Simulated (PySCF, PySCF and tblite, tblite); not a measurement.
# C₉H₅F₃: telling isomers apart by computed NMR, part 4 of 4

PySCF and tblite. Atoms count from 0. The steps go on from the part before.

## (23) Single-point energy, isomer B, conformer 1: r2SCAN/def2-SVP

Job settings and geometry (Å):

```
{"job": {"xc": "r2SCAN", "basis": "def2-SVP", "kind": "sp"}, "charge": 0, "multiplicity": 1}
C      4.160558    -0.266602     0.702081
C      3.019313    -0.656337     0.727695
C      1.690485    -1.114713     0.759832
C      0.632239    -0.390830     0.322599
C      0.643426     0.953081    -0.247738
C     -0.625801     1.296414    -0.549191
C     -1.504006     0.187202    -0.184723
C     -2.982406     0.210248    -0.375773
F     -3.313367     0.373329    -1.666274
F     -3.556206    -0.924340     0.041808
F     -3.554317     1.219016     0.300018
C     -0.762116    -0.819167     0.334239
H      5.162955     0.070006     0.682051
H      1.535202    -2.111441     1.164582
H      1.537108     1.540642    -0.388355
H     -0.979134     2.218342    -0.984658
H     -1.110933    -1.772820     0.697444
```

The program printed:

```text
coarse grid: 74880 points
cycle   1  E = -644.4067899728  dE =  1.839e+00  |g| = 9.563e-01  |ddm| = 5.167e+00
cycle   2  E = -644.1499015135  dE =  2.569e-01  |g| = 1.557e+00  |ddm| = 2.244e+00
cycle   3  E = -644.5729767099  dE = -4.231e-01  |g| = 1.645e-01  |ddm| = 1.459e+00
cycle   4  E = -644.5779333129  dE = -4.957e-03  |g| = 9.204e-02  |ddm| = 2.744e-01
cycle   5  E = -644.5800865958  dE = -2.153e-03  |g| = 3.173e-02  |ddm| = 1.296e-01
cycle   6  E = -644.5803187176  dE = -2.321e-04  |g| = 1.442e-02  |ddm| = 4.719e-02
cycle   7  E = -644.5803671825  dE = -4.846e-05  |g| = 5.219e-03  |ddm| = 1.562e-02
cycle   8  E = -644.5803746025  dE = -7.420e-06  |g| = 1.068e-03  |ddm| = 5.746e-03
final grid: 162544 points
cycle   9  E = -644.5825821466  dE = -3.512e-07  |g| = 2.499e-03  |ddm| = 6.468e-03
cycle  10  E = -644.5825728834  dE =  9.263e-06  |g| = 6.282e-03  |ddm| = 8.843e-03
cycle  11  E = -644.5825835689  dE = -1.069e-05  |g| = 1.019e-03  |ddm| = 6.398e-03
cycle  12  E = -644.5825838193  dE = -2.505e-07  |g| = 2.503e-04  |ddm| = 1.116e-03
cycle  13  E = -644.5825838350  dE = -1.567e-08  |g| = 7.308e-05  |ddm| = 3.311e-04
cycle  14  E = -644.5825838363  dE = -1.309e-09  |g| = 2.303e-05  |ddm| = 9.909e-05
cycle  15  E = -644.5825838364  dE = -8.845e-11  |g| = 1.361e-05  |ddm| = 3.929e-05
converged SCF energy = -644.5825838364
```

Run time: 40 s. Hardware: 1 thread of Arm Neoverse V1, shared host.

This run: HOMO -6.05 eV, LUMO -3.66 eV; dipole 3.65 D.

## (24) Averages, isomer B: properties at PBE0/pcSseg-1

Job settings and geometry (Å):

```
{"job": {"study": "conf", "smiles": "C#C/C=C1\\C=CC(C(F)(F)F)=C1", "search": {"seed": 5119, "n_embed": 45, "ff_keep": 10, "window": 2.5, "nmax": 2, "temps": [250, 298.15, 350], "t_ref": 298.15, "order": 0.0005}, "level": {"nmr": {"xc": "PBE0", "basis": "pcSseg-1", "grid": 1}, "sp": {"xc": "r2SCAN", "basis": "def2-SVP"}, "alter": {"geometry": "GFN1-xTB"}, "change": "PBE0/pcSseg-1; energies r2SCAN/def2-SVP; grid level 1; GFN1-xTB geometries"}, "kind": "conf"}, "charge": 0, "multiplicity": 1}
C      4.160558    -0.266602     0.702081
C      3.019313    -0.656337     0.727695
C      1.690485    -1.114713     0.759832
C      0.632239    -0.390830     0.322599
C      0.643426     0.953081    -0.247738
C     -0.625801     1.296414    -0.549191
C     -1.504006     0.187202    -0.184723
C     -2.982406     0.210248    -0.375773
F     -3.313367     0.373329    -1.666274
F     -3.556206    -0.924340     0.041808
F     -3.554317     1.219016     0.300018
C     -0.762116    -0.819167     0.334239
H      5.162955     0.070006     0.682051
H      1.535202    -2.111441     1.164582
H      1.537108     1.540642    -0.388355
H     -0.979134     2.218342    -0.984658
H     -1.110933    -1.772820     0.697444
```

The program printed:

```text
conformer  sym    E(xTB)   E(DFT)   G(298.15 K)  weight  dipole/D
    1     Cs      0.000    0.000    0.000   1.0000    3.650

mean shielding (ppm) by class
class atoms           250 K   298.15 K      350 K
  0 C  0             78.399     78.399     78.399
  1 C  1            100.238    100.238    100.238
  2 C  2             56.036     56.036     56.036
  3 C  3             23.232     23.232     23.232
  4 C  4             57.414     57.414     57.414
  5 C  5             47.808     47.808     47.808
  6 C  6              40.34      40.34      40.34
  7 C  7             56.104     56.104     56.104
  8 F  8,9,10       254.868    254.868    254.868
  9 C  11            55.551     55.551     55.551
 10 H  12            27.554     27.554     27.554
 11 H  13            25.163     25.163     25.163
 12 H  14            24.703     24.703     24.703
 13 H  15             24.79      24.79      24.79
 14 H  16            25.064     25.064     25.064
```

It took 70 s on 1 thread of Arm Neoverse V1, shared host. This counts the runs that the step sums up.

Against the first level, at 298 K (shieldings, ppm; largest changes first):

```csv
atoms,KT3/pcSseg-1 in chloroform,PBE0/pcSseg-1,change
C6,53.4,40.3,-13.1
"F8, F9, F10",241.9,254.9,+12.9
C5,59.3,47.8,-11.5
C4,68.8,57.4,-11.3
C3,34.3,23.2,-11.0
C11,65.8,55.6,-10.3
C2,64.4,56.0,-8.3
C0,83.5,78.4,-5.1
C1,102.3,100.2,-2.1
C7,54.4,56.1,+1.7
```

Weights: from B3LYP/def2-SVP in chloroform energies 1: 100 %; from r2SCAN/def2-SVP energies 1: 100 % (with a dispersion term where the level has one and the same thermal terms, so they don't follow from the SCF energies alone). Times: 49 s and 70 s.

## (25) The test of assignment

Job settings and geometry (Å):

```
{"job": {"study": "set", "relation": "regioisomers", "members": [{"smiles": "[CH:1]#[C:2][C:3]1=[CH:4][C:5](=[CH2:6])[C:7]([C:8]([F:9])([F:10])[F:11])=[CH:12]1"}, {"smiles": "[CH:1]#[C:2]/[CH:3]=[C:4]1\\[CH:5]=[CH:6][C:7]([C:8]([F:9])([F:10])[F:11])=[CH:12]1"}, {"smiles": "[CH:1]#[C:2][C:3]1=[CH:4][C:5]([C:6]([F:7])([F:8])[F:9])=[CH:10][C:11]1=[CH2:12]"}, {"smiles": "[CH:1]#[C:2][C:3]1=[CH:4][C:5](=[CH2:6])[CH:7]=[C:8]1[C:9]([F:10])([F:11])[F:12]"}, {"smiles": "[CH:1]#[C:2][C:3]1=[CH:4][CH:5]=[C:6]([C:7]([F:8])([F:9])[F:10])[C:11]1=[CH2:12]"}], "charge": 0, "search": {"seed": 5119, "n_embed": 45, "ff_keep": 10, "window": 2.5, "nmax": 2, "temps": [250, 298.15, 350], "t_ref": 298.15, "order": 0.0005}, "level": {"nmr": {"xc": "KT3", "basis": "pcSseg-1", "solvent": "chloroform"}, "sp": {"xc": "B3LYP", "basis": "def2-SVP", "solvent": "chloroform"}}, "dp4": {"C": [2.5, 10], "H": [0.2, 10]}, "second_levels": [{"nmr": {"xc": "PBE0", "basis": "pcSseg-1", "grid": 1}, "wide": true, "sp": {"xc": "r2SCAN", "basis": "def2-SVP"}, "alter": {"geometry": "GFN1-xTB"}, "change": "PBE0/pcSseg-1; energies r2SCAN/def2-SVP; grid level 1; GFN1-xTB geometries"}], "kind": "set"}, "charge": 0, "multiplicity": 1}
C      2.813812     2.857976     0.575340
C      1.917970     2.074943     0.405455
C      0.890880     1.139670     0.205475
C     -0.441333     1.373248     0.092096
C     -1.120964     0.104605    -0.105111
C     -2.433385    -0.100647    -0.259178
C     -0.058101    -0.910152    -0.098960
C     -0.299803    -2.364748    -0.269507
F     -1.111367    -2.872295     0.682168
F      0.829161    -3.085692    -0.227014
F     -0.895298    -2.659748    -1.444305
C      1.127980    -0.297765     0.084345
H      3.588632     3.549596     0.723271
H     -0.938616     2.322929     0.136452
H     -2.846661    -1.085000    -0.400253
H     -3.127563     0.722830    -0.246862
H      2.097660    -0.757721     0.136680
```

The program printed:

```text
isomer  G rel   conformers  SMILES
A     1.127      1   C#CC1=CC(=C)C(C(F)(F)F)=C1
B     1.260      1   C#C/C=C1\C=CC(C(F)(F)F)=C1
C     0.168      1   C#CC1=CC(C(F)(F)F)=CC1=C
D     1.689      1   C#CC1=CC(=C)C=C1C(F)(F)F
E     0.000      1   C#CC1=CC=C(C(F)(F)F)C1=C

signals of isomer B at the second level: probabilities [0.0, 1.0, 0.0, 0.0, 0.0]
```

The 5 candidates (regioisomers), with energies and dipoles from their ensembles above, at 298 K; shieldings at KT3/pcSseg-1 in chloroform:

```csv
isomer,SMILES,conformers,ΔE,ΔG,μ rms (D)
A,C#CC1=CC(=C)C(C(F)(F)F)=C1,1,1.20,1.13,2.74
B,C#C/C=C1\C=CC(C(F)(F)F)=C1,1,1.35,1.26,4.50
C,C#CC1=CC(C(F)(F)F)=CC1=C,1,0.56,0.17,3.85
D,C#CC1=CC(=C)C=C1C(F)(F)F,1,1.80,1.69,4.52
E,C#CC1=CC=C(C(F)(F)F)C1=C,1,0.00,0.00,2.44
```

Energies in kcal/mol.

The signals of isomer B, computed at a second level (PBE0/pcSseg-1 on GFN1-xTB geometries), stand in for a spectrum. The test takes 9 C values, 5 H values (hydrogens on carbon alone). Each candidate's shieldings are matched to them as sorted lists by a straight-line fit, or by a shift alone where signals are few or close (slope 1; a small slope inflates the errors), and the errors are weighed by Student-t tails (C: width 2.5 ppm, H: width 0.2 ppm).

```csv
candidate,C slope,C mean error,C largest,H slope,H mean error,H largest,P(C),P(H),P(all)
A,0.95,5.4,13.8,1.20,0.08,0.11,0.0,15.9,0.0
B,0.87,2.1,4.9,0.76,0.07,0.16,100.0,18.7,100.0
C,1.02,6.3,13.1,1.25,0.04,0.07,0.0,48.1,0.0
D,0.97,4.8,10.1,1.08,0.11,0.18,0.0,7.2,0.0
E,0.97,5.5,12.1,1.23,0.10,0.13,0.0,10.1,0.0
```

Errors in ppm, probabilities in per cent.

## (26) Outcome

The summary covers parts 1 to 4.

| quantity | value |
| --- | --- |
| conformers, isomer A | 1; the first in weight is no. 1 (Cs), 100 % at 298 K |
| root-mean-square dipole, isomer A | 2.74 D |
| averaged ¹³C shifts, isomer A (KT3/pcSseg-1 in chloroform) | 142.9, 133.6, 130.5, 130.0, 129.9, 121.1, 119.1, 85.9, 78.6 ppm |
| averaged ¹H shifts, isomer A (KT3/pcSseg-1 in chloroform) | 6.96, 6.80, 6.72, 6.61, 3.59 ppm |
| conformers, isomer B | 1; the first in weight is no. 1 (Cs), 100 % at 298 K |
| root-mean-square dipole, isomer B | 4.50 D |
| averaged ¹³C shifts, isomer B (KT3/pcSseg-1 in chloroform) | 151.0, 131.9, 130.9, 126.0, 120.9, 119.5, 116.5, 101.8, 83.0 ppm |
| averaged ¹H shifts, isomer B (KT3/pcSseg-1 in chloroform) | 6.70, 6.66, 6.62, 6.43, 4.58 ppm |
| conformers, isomer C | 1; the first in weight is no. 1 (Cs), 100 % at 298 K |
| root-mean-square dipole, isomer C | 3.85 D |
| averaged ¹³C shifts, isomer C (KT3/pcSseg-1 in chloroform) | 145.9, 132.6, 132.5, 131.9, 130.5, 120.3, 113.1, 83.5, 76.0 ppm |
| averaged ¹H shifts, isomer C (KT3/pcSseg-1 in chloroform) | 7.04, 6.90, 6.64, 6.58, 3.48 ppm |
| conformers, isomer D | 1; the first in weight is no. 1 (Cs), 100 % at 298 K |
| root-mean-square dipole, isomer D | 4.52 D |
| averaged ¹³C shifts, isomer D (KT3/pcSseg-1 in chloroform) | 145.1, 133.0, 131.9, 130.3, 127.3, 122.0, 118.5, 88.9, 76.8 ppm |
| averaged ¹H shifts, isomer D (KT3/pcSseg-1 in chloroform) | 6.72, 6.69, 6.59, 6.57, 3.75 ppm |
| conformers, isomer E | 1; the first in weight is no. 1 (Cs), 100 % at 298 K |
| root-mean-square dipole, isomer E | 2.44 D |
| averaged ¹³C shifts, isomer E (KT3/pcSseg-1 in chloroform) | 142.8, 133.2, 132.1, 130.3, 128.2, 119.7, 116.1, 85.9, 76.6 ppm |
| averaged ¹H shifts, isomer E (KT3/pcSseg-1 in chloroform) | 7.06, 6.93, 6.90, 6.75, 3.63 ppm |
| lowest in free energy | C, E, within 0.5 kcal/mol of one another |
| signals of B (PBE0/pcSseg-1 on GFN1-xTB geometries) | best fit B, 100 % |

**Reading.** The search found one conformer for isomer A in the window, so the averages are its own values. The search found one conformer for isomer B in the window, so the averages are its own values. The search found one conformer for isomer C in the window, so the averages are its own values. The search found one conformer for isomer D in the window, so the averages are its own values. The search found one conformer for isomer E in the window, so the averages are its own values. Going from KT3/pcSseg-1 in chloroform to PBE0/pcSseg-1 moves C6 of isomer B most, by 13.1 ppm of raw shielding (the geometries differ too). The test names the right isomer, B, with 100 %. The stand-in spectrum is computed, so it shares conformers and some errors with the candidates; a measured one would test harder.
